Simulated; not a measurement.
# YAlSi: the cost of one run

Program: an electronic-structure code. Level of theory: DFT r2SCAN, scalar-relativistic, plane waves, PAW. These are calculated values, not measurements.

1 further run of the same task is left out (set aside as unsound or not needed).

### 1 The structure to begin with

It takes space group Cmcm (No. 63, orthorhombic). The conventional cell has a = 3.985 Å, b = 10.339 Å, c = 5.708 Å, α = 90.00°, β = 90.00°, γ = 90.00°. Y (site symmetry m2m) has 5 Si at 2.92 to 3.03 Å and 4 Al at 3.17 Å as nearest neighbours. Al (site symmetry 2/m) is surrounded by 4 Si at 2.65 Å and 2 Al at 2.85 Å. Si (site symmetry m2m) is surrounded by 4 Al at 2.65 Å and 5 Y at 2.92 to 3.03 Å.

Coordinates:

```cif
data_structure
_symmetry_space_group_name_H-M 'Cmcm'
_symmetry_Int_Tables_number 63
_cell_length_a 3.9855
_cell_length_b 10.3386
_cell_length_c 5.7085
_cell_angle_alpha 90.000
_cell_angle_beta 90.000
_cell_angle_gamma 90.000
_cell_volume 235.21
loop_
_atom_site_label
_atom_site_type_symbol
_atom_site_symmetry_multiplicity
_atom_site_Wyckoff_symbol
_atom_site_fract_x
_atom_site_fract_y
_atom_site_fract_z
_atom_site_occupancy
Y1 Y 4 c 0.00000 0.30537 0.25000 1
Al1 Al 4 a 0.00000 0.00000 0.00000 1
Si1 Si 4 c 0.50000 0.09864 0.25000 1
```

It is the result of an earlier relaxation at this level (volume 19.60 Å³/atom; gap on the mesh: none (metal)).

### 2 Electronic structure at the relaxed geometry

Input file input.yaml:

```yaml
crystal:
  lattice:
    - [1.99273586, -5.169293813, 0.0]
    - [1.99273586, 5.169293813, 0.0]
    - [0.0, 0.0, 5.708470908]
  atoms:
    - { symbol: "Y", position: [0.6946256033, 0.3053743967, 0.75] }
    - { symbol: "Y", position: [0.3053743967, 0.6946256033, 0.25] }
    - { symbol: Al, position: [0.0, 0.0, 0.5] }
    - { symbol: Al, position: [0.0, 0.0, 0.0] }
    - { symbol: Si, position: [0.4013556225, 0.5986443775, 0.75] }
    - { symbol: Si, position: [0.5986443775, 0.4013556225, 0.25] }
basis:
  ecutwfc: 500
kpoints:
  mp_grid: { grid: [10, 10, 6] }
  band_path:
    path:
      - [[0.0, 0.0, 0.0], [-0.5, 0.5, 0.0], [-0.28715156, 0.71284844, 0.0]]
      - [[0.28715156, 0.28715156, 0.0], [0.0, 0.0, 0.0], [0.0, 0.0, 0.5], [0.28715156, 0.28715156, 0.5]]
      - [[-0.28715156, 0.71284844, 0.5], [-0.5, 0.5, 0.5], [-0.5, 0.5, 0.0]]
      - [[0.0, 0.0, 0.0], [0.0, 0.5, 0.0], [0.0, 0.5, 0.5], [0.0, 0.0, 0.5], [-0.5, 0.5, 0.5]]
    npoints: 14
hamiltonian:
  xc: r2scan
scf:
  occupations: { method: gaussian, width: 0.1 }
  n_extra_bands: 15
output:
  forces: true
  stress: true
  eigenvalues: true
  populations: true
  dos: { projected: true, de: 0.02, nscf_kmesh: { grid: [15, 15, 9] } }
  bader: true
  write_density: true
  write_potential: true
  elf: true
  volumetric_format: npy
```

The run is started by

```sh
dft run input.yaml --threads 1 --pin off --max-ram 2560MiB --backend cpu --events-out ev --progress --plain --runs-dir out
```

Q: Estimate wall time and peak memory on 1 thread of AMD EPYC 7R43 (Zen 3), shared host.

About 4.5 min, with a peak of 1.4 GiB.
